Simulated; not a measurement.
# Ta2Co3Ge: from a guess to a relaxed structure, part 3 of 4

The task: take a trial cell of Ta2Co3Ge to zero force and stress.

DFT PBE, scalar-relativistic, plane waves, PAW.

**4. Full relaxation**

The end of the coarse run is made exact in the group found at a tolerance of 0.06 Å and reduced to its primitive cell. The moments had died out, so spin is switched off.

input.yaml reads:

```yaml
crystal:
  lattice:
    - [5.0019614265, 0.0, 0.0]
    - [-2.5009807132, 4.3318256641, 0.0]
    - [0.0, 0.0, 4.2449207167]
  atoms:
    - { symbol: Ta, position: [0.6666666667, 0.3333333333, 0.5] }
    - { symbol: Ta, position: [0.3333333333, 0.6666666667, 0.5] }
    - { symbol: Co, position: [0.5, 0.5, 0.0] }
    - { symbol: Co, position: [0.5, 0.0, 0.0] }
    - { symbol: Co, position: [0.0, 0.5, 0.0] }
    - { symbol: Ge, position: [0.0, 0.0, 0.0] }
basis:
  ecutwfc: 420
kpoints:
  mp_grid: { grid: [12, 12, 10] }
hamiltonian:
  xc: pbe
scf:
  occupations: { method: gaussian, width: 0.1 }
output:
  forces: true
  stress: true
  eigenvalues: true
relax:
  adjacent_minimum: "off"
  f_tol: 0.01
  max_steps: 80
  cell: { stress_tol: 0.05 }
```

On the command line:

```console
$ dft run input.yaml --threads 4 --pin off --max-ram 8192MiB --backend cpu --events-out ev --progress --plain --runs-dir out
```

What it wrote:

```text
Warning: RAYON_NUM_THREADS=4 ignored (pool sized by the plan → 4); use --threads N
Engine: dft, aarch64-unknown-linux-gnu
Pseudopotentials: kind: paw
Pseudopotential: Ta, paw, valence charge 13, recommended cutoff 420 eV (normal), Ta.paw
Pseudopotential: Co, paw, valence charge 17, recommended cutoff 420 eV (normal), Co.paw
Pseudopotential: Ge, paw, valence charge 14, recommended cutoff 420 eV (normal), Ge.paw
Functional definition: PBE
  parameter kappa = 0.804
  parameter beta = 0.06672455060314922
  exchange = pbe_x(kappa = kappa, mu = beta*pi^2/3)
  correlation = pbe_c(beta = beta)
Crystal: 6 atoms, lattice volume = 91.977 Å³
Basis set: ecut = 420 eV, 1785 PW (Γ), exchange–correlation on 72×72×60 points (8 copies of the dense FFT grid, shifted against one another)
Bands: 55, of which v1, the nominal top of the filled ones, is band 46 counted from 1 (45 counted from 0)
Symmetry: 24 space group operations
Space group: P6/mmm (ITA 191), of the structure as read, at distance tolerance 4.5e-5 Å
k-points: 114 of 1440
Non-local potential: Ta, projectors of the file, l = 0: 3, l = 1: 2, l = 2: 2, l = 3: 1
Non-local potential: Co, projectors of the file, l = 0: 3, l = 1: 2, l = 2: 3, l = 3: 1
Non-local potential: Ge, projectors of the file, l = 0: 2, l = 1: 2, l = 2: 3, l = 3: 1
PAW form: soft (Blöchl's): semilocal exchange-correlation on the pseudo side does not see the compensation charge
PAW one-centre angular grid: Ta, 590 points (default); XC on 64 Gauss nodes
PAW one-centre angular grid: Co, 590 points (default); XC on 64 Gauss nodes
PAW one-centre angular grid: Ge, 590 points (default); XC on 64 Gauss nodes
Initial density: superposition of atomic densities (neutral atoms: chi_scale 0, normalization atom), corrected by the library's trained network
Initial wavefunctions: pseudopotential atomic-orbital guess
Functional: x = pbe(κ = 0.804, μ = 0.2195149727645171), c = pbe(β = 0.06672455060314922)
SCF iter   1: F=—  HF=-39537.344948 eV  |F-HF|=—  |Δ(HF+E_count)|=         —  Δρ=1.84e-2  dr2=3.51e-1  ethr=1.77e-3  ⟨swp⟩=5.4  Hψ=21346  notcnv=0
preconditioner: auto → Kerker (q_TF=auto, 2.723 Å⁻¹)  [metal: Δε(μ)=0.009 eV  Ē_g=9.028 eV  σ=0.100 eV  W_gap=0.05  n_scr=26 (ndim 8)  ℏωp=27.7 eV  f_vac=0.009  D(μ)=5.92/eV (n_scr^D=70)]
SCF iter   2: F=—  HF=-39537.316110 eV  |F-HF|=—  |Δ(HF+E_count)|=   2.88e-2  Δρ=8.25e-3  dr2=9.70e-2  ethr=3.86e-4  ⟨swp⟩=1.0  Hψ=7296  notcnv=0  defer=1
SCF iter   3: F=—  HF=-39537.304550 eV  |F-HF|=—  |Δ(HF+E_count)|=   1.16e-2  Δρ=1.17e-3  dr2=1.95e-3  ethr=1.07e-4  ⟨swp⟩=1.2  Hψ=6086  notcnv=0  defer=1
SCF iter   4: F=—  HF=-39537.304461 eV  |F-HF|=—  |Δ(HF+E_count)|=   8.88e-5  Δρ=6.59e-4  dr2=5.67e-4  ethr=2.15e-6  ⟨swp⟩=2.0  Hψ=7875  notcnv=0  defer=1
SCF iter   5: F=—  HF=-39537.304455 eV  |F-HF|=—  |Δ(HF+E_count)|=   6.43e-6  Δρ=2.37e-4  dr2=9.12e-5  ethr=6.23e-7  ⟨swp⟩=2.0  Hψ=7248  notcnv=0  defer=1
SCF iter   6: F=—  HF=-39537.304476 eV  |F-HF|=—  |Δ(HF+E_count)|=   2.10e-5  Δρ=1.39e-4  dr2=2.41e-5  ethr=1.00e-7  ⟨swp⟩=2.0  Hψ=8124  notcnv=0  defer=2
SCF iter   7: F=—  HF=-39537.304469 eV  |F-HF|=—  |Δ(HF+E_count)|=   6.84e-6  Δρ=9.21e-5  dr2=8.52e-6  ethr=2.65e-8  ⟨swp⟩=2.0  Hψ=8435  notcnv=0  defer=2
SCF iter   8: F=—  HF=-39537.304469 eV  |F-HF|=—  |Δ(HF+E_count)|=   1.69e-7  Δρ=2.18e-5  dr2=4.49e-7  ethr=9.36e-9  ⟨swp⟩=2.0  Hψ=7078  notcnv=0  defer=2
SCF iter   9: F=-39537.304469 eV  HF=-39537.304469 eV  |F-HF|=9.46e-10  |Δ(HF+E_count)|=   3.27e-8  Δρ=6.75e-6  dr2=1.94e-8  ethr=1.10e-10  ⟨swp⟩=9.3  Hψ=24476  notcnv=0
SCF 1 converged in 9 iterations: F = -39537.304469 eV  dr2 = 1.94e-8
relax step   1: F+E_penalty+E_count = -39537.30446884 eV  Δ(F+E_penalty+E_count) = +0.000e0 eV  max|allowed force component| = 7.401e-17 eV/Å  Δτ_max = 0.0000 Å  P = -0.070 GPa  Ω = 91.977 Å³  (9 SCF iters, dr2 threshold 1.00e-7 eV, accepted)
Basis set: ecut = 420 eV, 1761 PW (Γ), exchange–correlation on 72×72×60 points (8 copies of the dense FFT grid, shifted against one another)
Initial density: handed on by an earlier stage of this run
Initial wavefunctions: those handed on with the density
iter 1 solved again at ethr=6.11e-7 eV; its pass at ethr=3.10e-3 eV (dr2=5.56e-4 eV) is discarded
SCF iter   1: F=—  HF=-39537.305520 eV  |F-HF|=—  |Δ(HF+E_count)|=         —  Δρ=7.91e-4  dr2=5.83e-4  ethr=6.11e-7  ⟨swp⟩=2.5  Hψ=24590  notcnv=0
preconditioner: auto → LDOS  [metal: Δε(μ)=0.021 eV  Ē_g=9.075 eV  σ=0.100 eV  W_gap=0.12  n_scr=26 (ndim 8)  ℏωp=27.7 eV  f_vac=0.014  D(μ)=6.61/eV (n_scr^D=70)  β→1.0]
SCF iter   2: F=—  HF=-39537.305484 eV  |F-HF|=—  |Δ(HF+E_count)|=   3.59e-5  Δρ=3.94e-4  dr2=6.99e-5  ethr=6.11e-7  ⟨swp⟩=2.1  Hψ=7249  notcnv=0
SCF iter   3: F=—  HF=-39537.305490 eV  |F-HF|=—  |Δ(HF+E_count)|=   6.55e-6  Δρ=4.80e-4  dr2=1.40e-4  ethr=7.68e-8  ⟨swp⟩=2.0  Hψ=11474  notcnv=0
SCF iter   4: F=—  HF=-39537.305478 eV  |F-HF|=—  |Δ(HF+E_count)|=   1.24e-5  Δρ=1.10e-4  dr2=7.72e-6  ethr=7.68e-8  ⟨swp⟩=2.1  Hψ=7521  notcnv=0
SCF iter   5: F=-39537.305478 eV  HF=-39537.305478 eV  |F-HF|=1.50e-8  |Δ(HF+E_count)|=   4.77e-7  Δρ=8.79e-6  dr2=1.85e-8  ethr=6.59e-10  ⟨swp⟩=3.1  Hψ=25227  notcnv=0
SCF 2 converged in 5 iterations: F = -39537.305478 eV  dr2 = 1.85e-8
relax step   2: F+E_penalty+E_count = -39537.30547754 eV  Δ(F+E_penalty+E_count) = -1.009e-3 eV  max|allowed force component| = 7.401e-17 eV/Å  Δτ_max = 0.0000 Å  P = -0.123 GPa  Ω = 91.977 Å³  energy of the carried Pulay correction = -4.213e-6 eV  (5 SCF iters, dr2 threshold 6.00e-7 eV, accepted)
Crystal: 6 atoms, lattice volume = 91.821 Å³
iter 1 solved again at ethr=7.16e-7 eV; its pass at ethr=3.10e-3 eV (dr2=6.51e-4 eV) is discarded
SCF iter   1: F=—  HF=-39537.305814 eV  |F-HF|=—  |Δ(HF+E_count)|=         —  Δρ=8.41e-4  dr2=6.92e-4  ethr=7.16e-7  ⟨swp⟩=2.0  Hψ=24339  notcnv=0
preconditioner: auto → LDOS  [metal: Δε(μ)=0.003 eV  Ē_g=9.079 eV  σ=0.100 eV  W_gap=0.02  n_scr=26 (ndim 8)  ℏωp=27.7 eV  f_vac=0.014  D(μ)=6.68/eV (n_scr^D=70)  β→1.0]
SCF iter   2: F=—  HF=-39537.305797 eV  |F-HF|=—  |Δ(HF+E_count)|=   1.72e-5  Δρ=8.26e-4  dr2=3.56e-4  ethr=7.16e-7  ⟨swp⟩=2.0  Hψ=8153  notcnv=0
SCF iter   3: F=—  HF=-39537.305759 eV  |F-HF|=—  |Δ(HF+E_count)|=   3.84e-5  Δρ=1.96e-4  dr2=2.74e-5  ethr=3.91e-7  ⟨swp⟩=2.0  Hψ=8198  notcnv=0
SCF iter   4: F=—  HF=-39537.305764 eV  |F-HF|=—  |Δ(HF+E_count)|=   4.88e-6  Δρ=4.28e-5  dr2=1.12e-6  ethr=3.01e-8  ⟨swp⟩=2.2  Hψ=8726  notcnv=0
SCF iter   5: F=—  HF=-39537.305764 eV  |F-HF|=—  |Δ(HF+E_count)|=   5.46e-9  Δρ=2.70e-5  dr2=4.48e-7  ethr=1.93e-10  ⟨swp⟩=5.0  Hψ=23275  notcnv=0
SCF iter   6: F=-39537.305764 eV  HF=-39537.305764 eV  |F-HF|=3.33e-8  |Δ(HF+E_count)|=   3.42e-8  Δρ=7.15e-6  dr2=3.73e-8  ethr=1.93e-10  ⟨swp⟩=3.0  Hψ=19967  notcnv=0
SCF 3 converged in 6 iterations: F = -39537.305764 eV  dr2 = 3.73e-8
relax step   3: F+E_penalty+E_count = -39537.30576373 eV  Δ(F+E_penalty+E_count) = -2.862e-4 eV  max|allowed force component| = 1.850e-17 eV/Å  Δτ_max = 0.0000 Å  P = +0.141 GPa  Ω = 91.821 Å³  energy of the carried Pulay correction = +7.753e-5 eV  (6 SCF iters, dr2 threshold 1.76e-7 eV, accepted)
Crystal: 6 atoms, lattice volume = 91.911 Å³
iter 1 solved again at ethr=3.54e-8 eV; its pass at ethr=3.10e-3 eV (dr2=3.22e-5 eV) is discarded
SCF iter   1: F=—  HF=-39537.305742 eV  |F-HF|=—  |Δ(HF+E_count)|=         —  Δρ=1.72e-4  dr2=3.51e-5  ethr=3.54e-8  ⟨swp⟩=2.0  Hψ=24341  notcnv=0
preconditioner: auto → LDOS  [metal: Δε(μ)=0.002 eV  Ē_g=9.079 eV  σ=0.100 eV  W_gap=0.01  n_scr=26 (ndim 8)  ℏωp=27.7 eV  f_vac=0.014  D(μ)=6.70/eV (n_scr^D=70)  β→1.0]
SCF iter   2: F=—  HF=-39537.305750 eV  |F-HF|=—  |Δ(HF+E_count)|=   7.63e-6  Δρ=3.13e-4  dr2=5.57e-5  ethr=3.54e-8  ⟨swp⟩=2.2  Hψ=9429  notcnv=0
SCF iter   3: F=—  HF=-39537.305745 eV  |F-HF|=—  |Δ(HF+E_count)|=   4.74e-6  Δρ=8.85e-5  dr2=4.16e-6  ethr=3.54e-8  ⟨swp⟩=2.0  Hψ=8302  notcnv=0
SCF iter   4: F=—  HF=-39537.305744 eV  |F-HF|=—  |Δ(HF+E_count)|=   5.18e-7  Δρ=4.02e-5  dr2=1.32e-6  ethr=4.57e-9  ⟨swp⟩=2.0  Hψ=8268  notcnv=0
SCF iter   5: F=—  HF=-39537.305744 eV  |F-HF|=—  |Δ(HF+E_count)|=   2.78e-8  Δρ=3.29e-5  dr2=6.68e-7  ethr=1.46e-9  ⟨swp⟩=1.0  Hψ=6270  notcnv=0
SCF iter   6: F=-39537.305744 eV  HF=-39537.305744 eV  |F-HF|=2.67e-8  |Δ(HF+E_count)|=   6.26e-8  Δρ=6.49e-6  dr2=2.76e-8  ethr=5.45e-11  ⟨swp⟩=3.5  Hψ=23469  notcnv=0
SCF 4 converged in 6 iterations: F = -39537.305744 eV  dr2 = 2.76e-8
relax step   4: F+E_penalty+E_count = -39537.30574418 eV  Δ(F+E_penalty+E_count) = +1.954e-5 eV  max|allowed force component| = 7.401e-17 eV/Å  Δτ_max = 0.0000 Å  P = -0.035 GPa  Ω = 91.911 Å³  energy of the carried Pulay correction = +2.848e-5 eV  (6 SCF iters, dr2 threshold 4.96e-8 eV, accepted)
Crystal: 6 atoms, lattice volume = 91.894 Å³
iter 1 solved again at ethr=7.40e-10 eV; its pass at ethr=3.10e-3 eV (dr2=6.73e-7 eV) is discarded
SCF iter   1: F=—  HF=-39537.305748 eV  |F-HF|=—  |Δ(HF+E_count)|=         —  Δρ=2.49e-5  dr2=7.50e-7  ethr=7.40e-10  ⟨swp⟩=3.0  Hψ=26811  notcnv=0
preconditioner: auto → LDOS  [metal: Δε(μ)=0.002 eV  Ē_g=9.078 eV  σ=0.100 eV  W_gap=0.01  n_scr=26 (ndim 8)  ℏωp=27.7 eV  f_vac=0.014  D(μ)=6.69/eV (n_scr^D=70)  β→1.0]
SCF iter   2: F=—  HF=-39537.305756 eV  |F-HF|=—  |Δ(HF+E_count)|=   7.95e-6  Δρ=5.75e-5  dr2=1.97e-6  ethr=7.40e-10  ⟨swp⟩=2.0  Hψ=11475  notcnv=0
SCF iter   3: F=—  HF=-39537.305756 eV  |F-HF|=—  |Δ(HF+E_count)|=   1.72e-7  Δρ=1.21e-5  dr2=6.61e-8  ethr=7.40e-10  ⟨swp⟩=2.4  Hψ=10049  notcnv=0
SCF iter   4: F=—  HF=-39537.305756 eV  |F-HF|=—  |Δ(HF+E_count)|=   2.95e-9  Δρ=1.17e-5  dr2=9.89e-8  ethr=7.26e-11  ⟨swp⟩=2.0  Hψ=11126  notcnv=0
SCF iter   5: F=-39537.305756 eV  HF=-39537.305756 eV  |F-HF|=6.48e-9  |Δ(HF+E_count)|=   6.36e-9  Δρ=3.37e-6  dr2=6.28e-9  ethr=8.60e-12  ⟨swp⟩=3.0  Hψ=20452  notcnv=0
SCF 5 converged in 5 iterations: F = -39537.305756 eV  dr2 = 6.28e-9
relax step   5: F+E_penalty+E_count = -39537.30575622 eV  Δ(F+E_penalty+E_count) = -1.204e-5 eV  max|allowed force component| = 4.163e-17 eV/Å  Δτ_max = 0.0000 Å  P = +0.000 GPa  Ω = 91.894 Å³  energy of the carried Pulay correction = +3.772e-5 eV  (5 SCF iters, dr2 threshold 7.82e-9 eV, accepted)
Initial wavefunctions: pseudopotential atomic-orbital guess (no wavefunctions were taken with the density)
iter 1 solved again at ethr=8.35e-8 eV; its pass at ethr=3.10e-3 eV (dr2=7.60e-5 eV) is discarded
SCF iter   1: F=—  HF=-39537.305022 eV  |F-HF|=—  |Δ(HF+E_count)|=         —  Δρ=3.79e-4  dr2=2.88e-6  ethr=8.35e-8  ⟨swp⟩=4.0  Hψ=37797  notcnv=0
preconditioner: auto → LDOS  [metal: Δε(μ)=0.002 eV  Ē_g=9.079 eV  σ=0.100 eV  W_gap=0.01  n_scr=26 (ndim 8)  ℏωp=27.7 eV  f_vac=0.014  D(μ)=6.69/eV (n_scr^D=70)  β→1.0]
SCF iter   2: F=—  HF=-39537.305708 eV  |F-HF|=—  |Δ(HF+E_count)|=   6.86e-4  Δρ=9.35e-6  dr2=5.36e-8  ethr=3.17e-9  ⟨swp⟩=2.0  Hψ=8396  notcnv=0
SCF iter   3: F=—  HF=-39537.305708 eV  |F-HF|=—  |Δ(HF+E_count)|=   5.48e-9  Δρ=8.68e-6  dr2=4.02e-8  ethr=5.89e-11  ⟨swp⟩=2.0  Hψ=10433  notcnv=0
SCF iter   4: F=—  HF=-39537.305708 eV  |F-HF|=—  |Δ(HF+E_count)|=   6.80e-9  Δρ=2.59e-6  dr2=2.87e-9  ethr=4.42e-11  ⟨swp⟩=2.5  Hψ=8823  notcnv=0
SCF iter   5: F=—  HF=-39537.305708 eV  |F-HF|=—  |Δ(HF+E_count)|=  3.64e-11  Δρ=2.36e-6  dr2=3.23e-9  ethr=3.16e-12  ⟨swp⟩=2.0  Hψ=10862  notcnv=0
SCF iter   6: F=—  HF=-39537.305708 eV  |F-HF|=—  |Δ(HF+E_count)|=  5.82e-11  Δρ=6.91e-7  dr2=2.99e-10  ethr=3.16e-12  ⟨swp⟩=1.2  Hψ=6291  notcnv=0
SCF iter   7: F=-39537.305708 eV  HF=-39537.305708 eV  |F-HF|=1.46e-11  |Δ(HF+E_count)|=  1.46e-11  Δρ=7.91e-8  dr2=7.39e-12  ethr=1.00e-12  ⟨swp⟩=4.1  Hψ=20122  notcnv=0
SCF 6 converged in 7 iterations: F = -39537.305708 eV  dr2 = 7.39e-12
relax step   6: F+E_penalty+E_count = -39537.30570775 eV  Δ(F+E_penalty+E_count) = +4.847e-5 eV  max|allowed force component| = 4.318e-17 eV/Å  Δτ_max = 0.0000 Å  P = -0.000 GPa  Ω = 91.894 Å³  stress off target by 3.43e-3 GPa  SCF on the basis re-selected at this cell (its energy is not comparable with the rows above)  (7 SCF iters)
basis re-selected at this cell: Δ(F+E_penalty+E_count) = +4.847e-5 eV, ΔP = -0.000 GPa vs the last step (what re-selecting the basis moved, of the pressure what is left beyond the Pulay correction that the steps carried, after the strain that the cell walked since its last selection, with what the two solves' SCF thresholds leave and, on support functions, any second-order correction that the steps lacked; it is no measure of the basis error at this ecutwfc). This SCF's stress stands 3.43e-3 GPa from its target on what of the cell is left free (relax.cell.stress_tol is 5.00e-2 GPa) and its largest allowed force component is 4.32e-17 eV/Å (relax.f_tol is 1.00e-2 eV/Å): within both
SCF converged after 7 iterations
Free energy (F): -39537.305708 eV
Harris-Foulkes:  -39537.305708 eV  (|F-HF|=1.46e-11)
Internal energy: -39537.272252 eV  (E = F + TS)
E sigma→0 (E₀):  -39537.288980 eV
Entropy (-TS):   -0.033456 eV (-5.576 meV/atom)
Fermi energy:    16.156516 eV
--- Per-component energies (eV) ---
  E_band       = -1184.363005
  E_kinetic    = 2213.846952
  E_local      = -14584.990506  (includes V_loc(G=0)·N_el)
  E_nonlocal   = 1807.019680
  E_hartree    = 6239.099436
  E_xc         = -991.046595
  E_vxc        = -1090.483348  (∫ρ·V_xc dr)
  E_paw        = -23359.504802  (= ΣΔE_a)
  E_vpaw       = -2007.955584  (= ΣTr[D̂ρ^β])
  E_aug_tail   = 0.000920  (compensation charges beyond the density's cutoff)
  E_ewald      = -10861.697336
  E_smearing   = -0.033456  (= −TS)
  E_closure    = -0.000000  (closes the sum)
  Σ components = -39537.305708   (vs F -39537.305708, Δ=0.00e0)
--- Forces (eV/Å), atoms counted from 1 ---
  atom   1  Ta     0.00000000     0.00000000     0.00000000
  atom   2  Ta    -0.00000000    -0.00000000    -0.00000000
  atom   3  Co    -0.00000000    -0.00000000     0.00000000
  atom   4  Co    -0.00000000     0.00000000     0.00000000
  atom   5  Co    -0.00000000     0.00000000     0.00000000
  atom   6  Ge     0.00000000     0.00000000     0.00000000
  max |Σ_I F_I| component: 1.85e-17 eV/Å
--- Stress (GPa, compression-positive) ---
       -0.002107       0.000000       0.000000
        0.000000      -0.002107       0.000000
        0.000000       0.000000       0.003428
  P = ⅓ Tr σ = -0.0003 GPa (-0.003 kbar)
--- Band table (eV; the first three rows and the last of 114) ---
  k-point 0: bands = ["-78.7317", "-78.7045", "-78.7045", "-51.4346", "-51.3663", "-42.1057", "-42.1008", "-42.0725", "-42.0725", "-42.0289", "-42.0289", "-41.9176", "-41.8792", "-41.8792", "-18.1756", "-18.1756", "-18.0589", "-17.9546", "-17.6726", "-17.6726", "-8.7044", "-8.6456", "-8.6456", "-8.5510", "-8.5510", "5.7348", "10.5337", "11.9768", "13.1792", "13.1792", "13.2494", "13.2494", "13.2570", "13.2570", "13.5340", "13.8014", "13.8014", "13.9397", "15.2983", "15.2983", "15.3535", "15.3535", "15.3889", "15.4046", "15.4109", "15.4109", "15.9688", "16.6037", "17.0695", "17.7558", "17.7558", "18.4072", "18.4072", "20.0642", "20.0642"]
  k-point 1: bands = ["-78.7317", "-78.7046", "-78.7046", "-51.4348", "-51.3662", "-42.1060", "-42.1003", "-42.0725", "-42.0725", "-42.0289", "-42.0289", "-41.9176", "-41.8792", "-41.8792", "-18.1748", "-18.1748", "-18.0625", "-17.9537", "-17.6728", "-17.6728", "-8.7042", "-8.6456", "-8.6456", "-8.5510", "-8.5510", "5.7984", "10.6037", "11.8936", "13.0838", "13.0985", "13.0985", "13.2430", "13.2430", "13.3080", "13.3080", "13.7157", "13.7157", "14.5119", "15.0167", "15.3117", "15.3117", "15.3857", "15.3902", "15.3902", "15.5630", "15.5630", "16.3141", "16.6037", "17.0889", "17.7523", "17.7523", "18.2774", "18.2774", "20.0726", "20.0726"]
  k-point 2: bands = ["-78.7318", "-78.7046", "-78.7046", "-51.4352", "-51.3660", "-42.1066", "-42.0990", "-42.0726", "-42.0726", "-42.0289", "-42.0289", "-41.9176", "-41.8792", "-41.8792", "-18.1726", "-18.1726", "-18.0717", "-17.9514", "-17.6735", "-17.6735", "-8.7037", "-8.6457", "-8.6457", "-8.5510", "-8.5510", "5.9750", "10.7674", "11.6768", "12.6057", "12.8423", "12.8423", "13.2582", "13.2582", "13.4156", "13.4156", "13.6588", "13.6588", "14.5940", "15.3411", "15.3411", "15.3472", "15.3775", "15.4039", "15.4039", "15.8946", "15.8946", "16.5827", "16.6037", "17.1813", "17.7647", "17.7647", "17.9891", "17.9891", "20.0305", "20.0305"]
  k-point 113: bands = ["-78.7182", "-78.7182", "-78.7046", "-51.4010", "-51.4010", "-42.0842", "-42.0842", "-42.0729", "-42.0215", "-42.0215", "-42.0018", "-41.9461", "-41.9461", "-41.9068", "-18.2254", "-18.0207", "-18.0207", "-17.9239", "-17.9239", "-17.6130", "-8.6996", "-8.6457", "-8.6457", "-8.5468", "-8.5468", "7.2672", "11.0488", "11.0488", "11.8484", "12.4170", "12.4170", "13.0771", "13.5881", "13.5904", "13.5904", "13.8061", "13.8061", "14.3251", "14.3251", "14.4594", "14.4594", "15.0768", "15.0768", "15.2253", "15.5014", "15.8202", "16.2070", "17.3553", "18.3998", "18.3998", "18.7821", "18.7821", "19.0255", "19.0255", "19.2771"]
--- Relaxed structure (5 steps of the walk, 5 accepted, 1 SCFs on fresh bases) ---
  F+E_penalty+E_count = -39537.30570775 eV   max|allowed force component| = 4.318e-17 eV/Å   (the final SCF, on the basis selected at the relaxed cell)
  cell:  # Å, volume = 91.8945 Å³
    - [4.990322444724107, -2.880040331300826e-11, 0.0]
    - [-2.495161222337112, 4.321746010221142, 0.0]
    - [0.0, 0.0, 4.260901648998363]
  atoms:
    - { symbol: Ta, position: [0.6666666666666669, 0.33333333333333337, 0.5000000000000001] }
    - { symbol: Ta, position: [0.33333333333333337, 0.6666666666666669, 0.5000000000000001] }
    - { symbol: Co, position: [0.5000000000000001, 0.5000000000000001, 0.0] }
    - { symbol: Co, position: [0.5, -4.0389678347315804e-28, 0.0] }
    - { symbol: Co, position: [2.7755575615628914e-17, 0.5000000000000001, 0.0] }
    - { symbol: Ge, position: [-9.956293574231238e-36, 1.3777970567906524e-35, 0.0] }
```

It took 58 s on 4 threads of Arm Neoverse V2, shared host; peak memory 0.75 GiB.

Step by step:

| step | E - E(step 1) (eV/cell) | largest force component (eV/Å) | pressure (GPa) | volume (Å³) |
| --- | --- | --- | --- | --- |
| 1 | 0.0000 | 0.0000 | -0.07 | 91.98 |
| 2 | -0.0010 | 0.0000 | -0.12 | 91.98 |
| 3 | -0.0013 | 0.0000 | 0.14 | 91.82 |
| 4 | -0.0013 | 0.0000 | -0.03 | 91.91 |
| 5 | -0.0013 | 0.0000 | 0.00 | 91.89 |
| 6 | -0.0012 | 0.0000 | 0.00 | 91.89 |

Step 1 is the start. Step 6 repeats the geometry before it on a plane-wave basis chosen anew for that cell, so its energy need not be comparable with the rows above.

|  | before | after | change |
| --- | --- | --- | --- |
| a (Å) | 5.002 | 4.990 | -0.2 % |
| b (Å) | 5.002 | 4.990 | -0.2 % |
| c (Å) | 4.245 | 4.261 | +0.4 % |
| volume (Å³/atom) | 15.33 | 15.32 | -0.1 % |
| shortest distance (Å) | 2.501 | 2.495 | -0.2 % |
| space group (0.01 Å) | P6/mmm | P6/mmm | same |

Forces and stress were held to the start's 24 operations: a distortion of lower symmetry was not tested.

(Part 3 of 4 ends here.)
